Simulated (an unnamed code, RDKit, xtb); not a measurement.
**C6H6ClNO: which of the isomers drawn lies lowest?**

Which of a sample of isomers of C6H6ClNO is the most stable in the gas at 298.15 K, and what are its properties? The sample is small against all isomers, and the most stable one of this formula need not be in it.

The funnel: GFN2-xTB relaxations, single points with a density functional, relaxations at PBE0-D3(BJ)/def2-SVP, harmonic vibrations (at GFN2-xTB), and a last energy at a higher level. All values are calculated.

## (1) Drawing up candidates

Isomers were taken from a list of plausible structures; this is a sample, not all of them. That gives 14 candidates.

```tsv
label	SMILES	spin
c047	C=CCc1oncc1Cl	singlet
c049	C=CCc1cc(Cl)on1	singlet
c084	COc1ccc(Cl)cn1	singlet
c119	C=C/C(Cl)=C\OCC#N	singlet
c169	N#C[C@@H]1[C@H](Cl)C=C[C@@H]1O	singlet
c178	C=C(C#N)COC(=C)Cl	singlet
c306	NCC#C/C(Cl)=C/C=O	singlet
c332	C=CCc1cnc(Cl)o1	singlet
c537	C=Cc1oc(Cl)nc1C	singlet
c606	C=C(Cl)C1(C#N)COC1	singlet
c619	N#CC[C@@H]1C(=O)C[C@@H]1Cl	singlet
c795	NCC#C/C(Cl)=C\C=O	singlet
c824	C=CCc1conc1Cl	singlet
c860	Clc1cc(C2CC2)no1	singlet
```

Candidates are built by distance geometry, with a force field where one applies, in up to four conformers (letters a to d).

## (2) Cheap relaxation of all starts

All 34 starts are relaxed the same way. One of them, c119a (taken from a list of plausible isomers, embedded by distance geometry and MMFF94), in full:

The input, start.xyz:

```xyz
15
c119a
C     -3.204374     0.844672     0.911721
C     -2.460947    -0.039415     0.215781
C     -1.018754    -0.322934     0.335729
C     -0.355062    -1.216287    -0.334057
C     -0.260317    -3.266023    -1.466362
C     -0.996809    -4.128711    -2.378086
Cl    -0.065868     0.663401     1.446022
N     -1.619565    -4.857481    -3.125527
O     -0.983875    -2.067715    -1.266869
H     -2.767014     1.510079     1.598411
H     -4.243257     0.955182     0.705857
H     -2.953755    -0.692437    -0.530747
H      0.694591    -1.394612    -0.233598
H      0.714046    -3.033181    -1.897903
H     -0.097382    -3.811060    -0.529257
```

On the command line:

```
$ xtb start.xyz --gfn 2 --opt
```

Log (excerpt; [...] marks lines left out):

```text
* xtb version 6.7.1
[...]
          :  # basis functions                  48          :
[...]
          :  # electrons                        48          :
[...]
          :  Hamiltonian                  GFN2-xTB          :
[...]
          :  net charge                          0          :
          :  unpaired electrons                  0          :
[...]
   *** convergence criteria satisfied after 14 iterations ***
[...]
   *** GEOMETRY OPTIMIZATION CONVERGED AFTER 14 ITERATIONS ***
[...]
   *** convergence criteria satisfied after 3 iterations ***
[...]
         ::                     SUMMARY                     ::
         :::::::::::::::::::::::::::::::::::::::::::::::::::::
         :: total energy             -27.340563961205 Eh    ::
         :: gradient norm              0.000939010219 Eh/a0 ::
         :: HOMO-LUMO gap              3.296893960081 eV    ::
         ::.................................................::
         :: SCC energy               -27.714960000746 Eh    ::
         :: -> isotropic ES            0.023897726870 Eh    ::
         :: -> anisotropic ES          0.002059024294 Eh    ::
         :: -> anisotropic XC          0.023592896965 Eh    ::
         :: -> dispersion             -0.010832679808 Eh    ::
         :: repulsion energy           0.374396039541 Eh    ::
         :: add. restraining           0.000000000000 Eh    ::
         :: total charge               0.000000000000 e     ::
         :::::::::::::::::::::::::::::::::::::::::::::::::::::
[...]
        24        2.0000           -0.3855737             -10.4920 (HOMO)
        25                         -0.2644150              -7.1951 (LUMO)
[...]
     #   Z          covCN         q      C6AA      α(0)
     1   6          2.840    -0.079    29.962     8.970
     2   6          2.918    -0.028    28.706     8.786
     3   6          2.858     0.066    26.513     8.440
     4   6          2.871     0.081    26.200     8.391
     5   6          3.708     0.090    19.215     6.265
     6   6          1.892     0.119    28.176     8.573
     7  17          0.988    -0.175   104.665    15.652
     8   7          0.911    -0.184    24.990     7.230
     9   8          1.706    -0.247    18.099     5.744
    10   1          0.926     0.060     2.198     2.318
    11   1          0.926     0.049     2.328     2.386
    12   1          0.926     0.063     2.167     2.302
    13   1          0.925     0.044     2.401     2.423
    14   1          0.923     0.070     2.082     2.256
[...]
     #   Z sym  total        # sym  WBO       # sym  WBO       # sym  WBO
 ---------------------------------------------------------------------------
     1   6      3.988 --     2      1.879    11      0.978    10      0.972
                             4      0.123
     2   6      3.988 --     1      1.879     3      1.116    12      0.954
     3   6      3.908 --     4      1.692     2      1.116     7      0.962
     4   6      3.929 --     3      1.692     9      1.063    13      0.959
                             1      0.123
     5   6      3.951 --     6      1.029     9      0.968    14      0.939
                            15      0.939
     6   6      3.949 --     8      2.884     5      1.029
     7  17      1.094 --     3      0.962
     8   7      3.020 --     6      2.884
     9   8      2.243 --     4      1.063     5      0.968
    10   1      0.996 --     1      0.972
[...]
molecular dipole:
                 x           y           z       tot (Debye)
 q only:        0.324      -0.297       0.043
   full:        0.820      -0.071       0.397       2.322
molecular quadrupole (traceless):
[...]
          | TOTAL ENERGY              -27.340563961205 Eh   |
          | GRADIENT NORM               0.000939010219 Eh/α |
          | HOMO-LUMO GAP               3.296893960081 eV   |
           -------------------------------------------------
[...]
```

## (3) What the search left

34 of the 34 relaxations converged. 34 distinct structures remain, the lowest 22 here:

```tsv
label	start	SMILES after	spin	energy (kcal/mol)
c084a	drawn	COc1ccc(Cl)cn1	singlet	0.0
c537a	drawn	C=Cc1oc(Cl)nc1C	singlet	10.5
c537b	drawn	C=Cc1oc(Cl)nc1C	singlet	10.8
c332b	drawn	C=CCc1cnc(Cl)o1	singlet	19.1
c332a	drawn	C=CCc1cnc(Cl)o1	singlet	19.2
c332c	drawn	C=CCc1cnc(Cl)o1	singlet	19.4
c860a	drawn	Clc1cc(C2CC2)no1	singlet	38.6
c860b	drawn	Clc1cc(C2CC2)no1	singlet	38.8
c619a	drawn	N#CC[C@@H]1C(=O)C[C@@H]1Cl	singlet	40.2
c619b	drawn	N#CC[C@@H]1C(=O)C[C@@H]1Cl	singlet	41.2
c619c	drawn	N#CC[C@@H]1C(=O)C[C@@H]1Cl	singlet	41.2
c169b	drawn	N#C[C@@H]1[C@H](Cl)C=C[C@@H]1O	singlet	41.9
c047a	drawn	C=CCc1oncc1Cl	singlet	44.8
c047b	drawn	C=CCc1oncc1Cl	singlet	45.0
c169a	drawn	N#C[C@@H]1[C@H](Cl)C=C[C@@H]1O	singlet	45.1
c169c	drawn	N#C[C@@H]1[C@H](Cl)C=C[C@@H]1O	singlet	45.1
c047c	drawn	C=CCc1oncc1Cl	singlet	45.2
c824a	drawn	C=CCc1conc1Cl	singlet	45.5
c824b	drawn	C=CCc1conc1Cl	singlet	45.8
c049a	drawn	C=CCc1cc(Cl)on1	singlet	46.2
c049b	drawn	C=CCc1cc(Cl)on1	singlet	46.5
c049c	drawn	C=CCc1cc(Cl)on1	singlet	46.7
```

## (4) Second filter: single points

A choice of the minima (the low ones first, few conformers of a pattern, up to a cap) and the lowest that fell apart get a single point at r2SCAN-D4/def2-SVP on the tight-binding geometry, and one at HF/STO-3G for comparison. The lowest singlets are also tried as triplets at the same geometry (label ending in t). The first, c084a:

The input, input.yaml:

```yaml
basis:
  gaussian: {orbitals: def2-SVP}
crystal:
  periodic: [false, false, false]
  atoms:
    - symbol: C
      position_ang: [-3.384793, 0.167893, 0.258240]
    - symbol: C
      position_ang: [-1.535342, -0.916554, -0.680660]
    - symbol: C
      position_ang: [-0.566719, -1.040665, -1.687979]
    - symbol: C
      position_ang: [0.346524, -2.064626, -1.590358]
    - symbol: C
      position_ang: [0.266923, -2.927543, -0.498428]
    - symbol: C
      position_ang: [-0.722670, -2.725290, 0.445394]
    - symbol: Cl
      position_ang: [1.390844, -4.228220, -0.332703]
    - symbol: N
      position_ang: [-1.602245, -1.741128, 0.353540]
    - symbol: O
      position_ang: [-2.423902, 0.080407, -0.778961]
    - symbol: H
      position_ang: [-3.977478, -0.747443, 0.311054]
    - symbol: H
      position_ang: [-2.896655, 0.324739, 1.222196]
    - symbol: H
      position_ang: [-4.016503, 1.017532, 0.008461]
    - symbol: H
      position_ang: [-0.558336, -0.340339, -2.506437]
    - symbol: H
      position_ang: [1.110941, -2.203720, -2.338948]
    - symbol: H
      position_ang: [-0.823872, -3.366761, 1.309034]
hamiltonian: {xc: {name: r2SCAN}, dispersion: d4}
scf: {lower_state_search: off}
```

On the command line:

```
$ dft run input.yaml --threads 4 --pin off --max-ram 7830MiB --events-out events.jsonl --progress --plain --runs-dir runs
```

Log (excerpt; [...] marks lines left out):

```text
Warning: RAYON_NUM_THREADS=4 ignored (pool sized by the plan → 4); use --threads N
Functional definition: r2SCAN
  name "r2SCAN"
[...]
1806 factors; their error is unknown
[...]
mean field -22361.64181002 eV, -821.7751792530 hartree, gradient 7.1e-6 eV, S^2 0.000000; 0 other end points of the search recorded, 0 dependent functions left out
reference -22361.64182047 eV, -821.7751796371 hartree; 37, 37 occupied and 123, 123 virtual orbitals, 1806 factors
Total energy: -22361.75965819 eV, -821.7795100935 hartree
Checks for a lower state left out: stability, starts, cluster_reference, orbital_swaps, neighbouring_geometries, increment
```

It took 2.4 s on 4 threads of Arm Neoverse V1, shared host; peak memory 0.23 GiB.

Relative energies in kcal/mol, each column from its lowest structure that stays in one piece:

```tsv
label	SMILES	spin	GFN2-xTB	HF/STO-3G	r2SCAN-D4/def2-SVP
c084a	COc1ccc(Cl)cn1	singlet	0.0	0.0	0.0
c537a	C=Cc1oc(Cl)nc1C	singlet	10.5	18.1	16.0
c537b	C=Cc1oc(Cl)nc1C	singlet	10.8	19.0	17.0
c332b	C=CCc1cnc(Cl)o1	singlet	19.1	26.0	27.5
c332a	C=CCc1cnc(Cl)o1	singlet	19.2	26.1	27.6
c537at	C=Cc1oc(Cl)nc1C	triplet	–	–	79.0
c084at	COc1ccc(Cl)cn1	triplet	–	–	84.1
```

## (5) Refinement at PBE0-D3(BJ)/def2-SVP

3 candidates are relaxed at PBE0-D3(BJ)/def2-SVP (chosen among the lowest in one piece, one conformer a pattern). The first, c084a:

Edit input.yaml of step 4 so:

```diff
@@ -1,3 +1 @@
-basis:
-  gaussian: {orbitals: def2-SVP}
 crystal:
@@ -35,3 +33,14 @@
       position_ang: [-0.823872, -3.366761, 1.309034]
-hamiltonian: {xc: {name: r2SCAN}, dispersion: d4}
-scf: {lower_state_search: off}
+basis:
+  gaussian:
+    orbitals: def2-SVP
+magnetization:
+  spin_polarized: false
+  initial_magnetization: 0
+hamiltonian:
+  xc: pbe0
+  dispersion: d3bj
+scf:
+  lower_state_search: off
+relax:
+  f_tol: 0.006
```

On the command line:

```
$ dft run input.yaml --threads 4 --pin off --max-ram 7830MiB --events-out events.jsonl --progress --plain --runs-dir runs
```

Log (excerpt; [...] marks lines left out):

```text
Warning: RAYON_NUM_THREADS=4 ignored (pool sized by the plan → 4); use --threads N
[...]
Functional definition: PBE0
  name "PBE0"
[...]
1812 factors; integrals over basis functions are off by at most 2.7e-4 eV
[...]
mean field -22352.65624004 eV, -821.4449656470 hartree, gradient 2.7e-6 eV, S^2 0.000000; 0 other end points of the search recorded, 0 dependent functions left out
[...]
reference -22352.65626953 eV, -821.4449667305 hartree; 37, 37 occupied and 123, 123 virtual orbitals, 1812 factors
relax step   1: F+E_penalty+E_count = -22353.03134006 eV  Δ(F+E_penalty+E_count) = +0.000e0 eV  max|allowed force component| = 4.805e-1 eV/Å  Δτ_max = 0.0000 Å  (17 SCF iters, accepted)
[...]
relax step   4: F+E_penalty+E_count = -22353.05969684 eV  Δ(F+E_penalty+E_count) = -1.519e-4 eV  max|allowed force component| = 9.391e-3 eV/Å  Δτ_max = 0.0045 Å  (15 SCF iters, accepted)
[...]
Atom 6 at     1.407600    -4.237662    -0.334550 Å, force     0.000329    -0.000607     0.000164 eV/Å
Atom 7 at    -1.601508    -1.751670     0.363100 Å, force     0.000668    -0.001162    -0.000254 eV/Å
Atom 8 at    -2.423212     0.068629    -0.769318 Å, force    -0.000489     0.000412     0.000944 eV/Å
Atom 9 at    -4.014792    -0.721692     0.314247 Å, force    -0.000537    -0.000170    -0.000411 eV/Å
Atom 10 at    -2.923779     0.344498     1.232018 Å, force     0.000506     0.000284     0.000027 eV/Å
Atom 11 at    -4.012330     1.049094    -0.019109 Å, force     0.000513    -0.000006    -0.000288 eV/Å
Atom 12 at    -0.571005    -0.328188    -2.510658 Å, force    -0.000797     0.000001     0.000713 eV/Å
Atom 13 at     1.120732    -2.200432    -2.353265 Å, force     0.000112    -0.000086     0.000181 eV/Å
Atom 14 at    -0.786406    -3.409724     1.314586 Å, force     0.000428    -0.000094    -0.000193 eV/Å
Dipole moment:    -0.124633     0.201248    -0.085076 e Å
Checks for a lower state left out: stability, starts, cluster_reference, orbital_swaps, neighbouring_geometries, increment
```

Wall time 16 s (4 threads of Arm Neoverse V1, shared host); peak memory 0.46 GiB.

Energy change by step (eV): 0.0000, -0.0251, -0.0282, -0.0284, -0.0284.

After the run. Bond lengths: C2–C3 1.407 Å, C3–C4 1.382 Å, C4–C5 1.400 Å, C5–C6 1.389 Å, C5–Cl7 1.729 Å, C2–N8 1.321 Å, C6–N8 1.332 Å, C1–O9 1.411 Å, C2–O9 1.336 Å, C1–H10 1.101 Å, C1–H11 1.101 Å, C1–H12 1.097 Å, C3–H13 1.091 Å, C4–H14 1.092 Å, C6–H15 1.095 Å. Some angles: C2–C3–C4 118.0°, C3–C2–N8 123.1°, C3–C2–O9 117.3°, N8–C2–O9 119.6°, C3–C4–C5 118.7°, C4–C5–C6 118.8°, C4–C5–Cl7 120.7°, C6–C5–Cl7 120.5°, C5–C6–N8 122.5°, C2–N8–C6 118.9°.

## (6) After refinement

```tsv
label	spin	r2SCAN-D4/def2-SVP (kcal/mol)	PBE0-D3(BJ)/def2-SVP, relaxed (kcal/mol)	time
c084a	singlet	0.0	0.0	16 s
c537a	singlet	16.0	15.9	19 s
c332b	singlet	27.5	25.1	54 s
```

c084a: Bond lengths: C2–C3 1.407 Å, C3–C4 1.382 Å, C4–C5 1.400 Å, C5–C6 1.389 Å, C5–Cl7 1.729 Å, C2–N8 1.321 Å, C6–N8 1.332 Å, C1–O9 1.411 Å, C2–O9 1.336 Å, C1–H10 1.101 Å, C1–H11 1.101 Å, C1–H12 1.097 Å, C3–H13 1.091 Å, C4–H14 1.092 Å, C6–H15 1.095 Å. Some angles: C2–C3–C4 118.0°, C3–C2–N8 123.1°, C3–C2–O9 117.3°, N8–C2–O9 119.6°, C3–C4–C5 118.7°, C4–C5–C6 118.8°, C4–C5–Cl7 120.7°, C6–C5–Cl7 120.5°, C5–C6–N8 122.5°, C2–N8–C6 118.9°.

c537a: Bond lengths: C1–C2 1.341 Å, C2–C3 1.439 Å, C3–C5 1.374 Å, C5–C6 1.488 Å, C4–Cl7 1.693 Å, C4–N8 1.288 Å, C5–N8 1.382 Å, C3–O9 1.370 Å, C4–O9 1.335 Å, C1–H10 1.093 Å, C1–H11 1.091 Å, C2–H12 1.094 Å, C6–H13 1.101 Å, C6–H14 1.101 Å, C6–H15 1.097 Å. Some angles: C1–C2–C3 125.6°, C2–C3–C5 133.4°, C2–C3–O9 119.6°, C5–C3–O9 107.0°, C3–C5–C6 129.4°, C3–C5–N8 108.7°, C6–C5–N8 122.0°, Cl7–C4–N8 127.7°, Cl7–C4–O9 117.0°, N8–C4–O9 115.3°.

c332b: Bond lengths: C1–C2 1.332 Å, C2–C3 1.503 Å, C3–C4 1.484 Å, C4–C5 1.361 Å, C6–Cl7 1.694 Å, C5–N8 1.381 Å, C6–N8 1.285 Å, C4–O9 1.367 Å, C6–O9 1.340 Å, C1–H10 1.095 Å, C1–H11 1.093 Å, C2–H12 1.097 Å, C3–H13 1.103 Å, C3–H14 1.103 Å, C5–H15 1.088 Å. Some angles: C1–C2–C3 124.6°, C2–C3–C4 113.2°, C3–C4–C5 135.3°, C3–C4–O9 118.0°, C5–C4–O9 106.6°, C4–C5–N8 109.7°, Cl7–C6–N8 127.9°, Cl7–C6–O9 116.8°, N8–C6–O9 115.3°, C5–N8–C6 103.7°.

## (7) Vibrations and thermal terms

The lowest few in one piece go on as finalists. In this search the thermal terms come from GFN2-xTB at its own nearest minimum. The first, c084a:

The input, start.xyz:

```xyz
15
c084a
C     -3.393107     0.184423     0.249210
C     -1.538847    -0.926849    -0.666937
C     -0.572927    -1.039795    -1.684171
C      0.349131    -2.064833    -1.593042
C      0.280087    -2.937533    -0.500152
C     -0.712920    -2.739984     0.451486
Cl     1.407600    -4.237662    -0.334550
N     -1.601508    -1.751670     0.363100
O     -2.423212     0.068629    -0.769318
H     -4.014792    -0.721692     0.314247
H     -2.923779     0.344498     1.232018
H     -4.012330     1.049094    -0.019109
H     -0.571005    -0.328188    -2.510658
H      1.120732    -2.200432    -2.353265
H     -0.786406    -3.409724     1.314586
```

On the command line:

```
$ xtb start.xyz --gfn 2 --ohess tight
```

Log (excerpt; [...] marks lines left out):

```text
* xtb version 6.7.1
[...]
          :  # basis functions                  48          :
[...]
          :  # electrons                        48          :
[...]
          :  Hamiltonian                  GFN2-xTB          :
[...]
          :  net charge                          0          :
          :  unpaired electrons                  0          :
[...]
   *** convergence criteria satisfied after 14 iterations ***
[...]
   *** GEOMETRY OPTIMIZATION CONVERGED AFTER 6 ITERATIONS ***
[...]
   *** convergence criteria satisfied after 3 iterations ***
[...]
         ::                     SUMMARY                     ::
         :::::::::::::::::::::::::::::::::::::::::::::::::::::
         :: total energy             -27.445841013140 Eh    ::
         :: gradient norm              0.000167371202 Eh/a0 ::
         :: HOMO-LUMO gap              3.486552817451 eV    ::
         ::.................................................::
         :: SCC energy               -27.769855898981 Eh    ::
         :: -> isotropic ES            0.025471257098 Eh    ::
         :: -> anisotropic ES         -0.001133725497 Eh    ::
         :: -> anisotropic XC          0.012702191592 Eh    ::
         :: -> dispersion             -0.012443138590 Eh    ::
         :: repulsion energy           0.324014885841 Eh    ::
         :: add. restraining           0.000000000000 Eh    ::
         :: total charge              -0.000000000000 e     ::
         :::::::::::::::::::::::::::::::::::::::::::::::::::::
[...]
        24        2.0000           -0.3891924             -10.5905 (HOMO)
        25                         -0.2610639              -7.1039 (LUMO)
[...]
molecular dipole:
                 x           y           z       tot (Debye)
 q only:       -0.717       0.729       0.007
   full:       -0.352       0.475      -0.132       1.540
molecular quadrupole (traceless):
[...]
          | TOTAL ENERGY              -27.445841013157 Eh   |
          | TOTAL ENTHALPY            -27.329004051165 Eh   |
          | TOTAL FREE ENERGY         -27.371913096842 Eh   |
          | GRADIENT NORM               0.000167723767 Eh/α |
[...]
```

## (8) Zero-point energy and free-energy terms

As xtb prints them, at 298.15 K, with its own treatment of low modes:

```tsv
label	SMILES	spin	lowest mode (cm⁻¹)	zero-point (kcal/mol)	G − E (kcal/mol)
c084a	COc1ccc(Cl)cn1	singlet	85	67.5	46.4
c537a	C=Cc1oc(Cl)nc1C	singlet	39	66.9	45.1
c332b	C=CCc1cnc(Cl)o1	singlet	27	67.3	45.7
```

## (9) Last filter: a higher level

Each finalist gets a single point at CCSD(T)/def2-SVP + MP2/def2-TZVPP - MP2/def2-SVP.

c084a, CCSD(T)/def2-SVP:

The input, input.yaml:

```yaml
basis:
  gaussian:
    orbitals: def2-SVP
crystal:
  periodic: [false, false, false]
  atoms:
    - symbol: C
      position_ang: [-3.393107, 0.184423, 0.249210]
    - symbol: C
      position_ang: [-1.538847, -0.926849, -0.666937]
    - symbol: C
      position_ang: [-0.572927, -1.039795, -1.684171]
    - symbol: C
      position_ang: [0.349131, -2.064833, -1.593042]
    - symbol: C
      position_ang: [0.280087, -2.937533, -0.500152]
    - symbol: C
      position_ang: [-0.712920, -2.739984, 0.451486]
    - symbol: Cl
      position_ang: [1.407600, -4.237662, -0.334550]
    - symbol: N
      position_ang: [-1.601508, -1.751670, 0.363100]
    - symbol: O
      position_ang: [-2.423212, 0.068629, -0.769318]
    - symbol: H
      position_ang: [-4.014792, -0.721692, 0.314247]
    - symbol: H
      position_ang: [-2.923779, 0.344498, 1.232018]
    - symbol: H
      position_ang: [-4.012330, 1.049094, -0.019109]
    - symbol: H
      position_ang: [-0.571005, -0.328188, -2.510658]
    - symbol: H
      position_ang: [1.120732, -2.200432, -2.353265]
    - symbol: H
      position_ang: [-0.786406, -3.409724, 1.314586]
correlation:
  method: ccsd_t
  frozen_orbitals: {O: 1, "N": 1, C: 1, H: 0, Cl: 5}
```

On the command line:

```
$ dft run input.yaml --threads 4 --pin off --max-ram 7830MiB --events-out events.jsonl --progress --plain --runs-dir runs
```

Log (excerpt; [...] marks lines left out):

```text
Warning: RAYON_NUM_THREADS=4 ignored (pool sized by the plan → 4); use --threads N
Functional definition: HF
  name "HF"
[...]
1620 factors; integrals over basis functions are off by at most 1.5e-3 eV
[...]
mean field -22288.45630592 eV, -819.0856615844 hartree, gradient 1.9e-6 eV, S^2 0.000000; 0 other end points of the search recorded, 0 dependent functions left out; unrestricted orbitals would lower it
13 core orbitals not correlated: weight in the atoms' cores, before any rotation towards them, 1.000 or more for the frozen orbitals, at most 0.000 for the correlated occupied ones
reference -22288.45630592 eV, -819.0856615844 hartree; 24, 24 occupied and 123, 123 virtual orbitals, 1620 factors
second order -34.21027430 eV of doubles, -0.00000000 eV of singles
cycle   1  -34.42250431 eV  change   -2.1e-1 eV  update   1.5e-1
[...]
cycle   9  -35.60391747 eV  change   -2.1e-5 eV  update   5.9e-5
perturbative correction -1.40268167 eV, -0.0515476007 hartree
Total energy: -22325.46290506 eV, -820.4456290188 hartree
```

Run time: 61 s. Hardware: 4 threads of Arm Neoverse V1, shared host; peak memory 1.8 GiB.

(Part 1 of 2 ends here.)
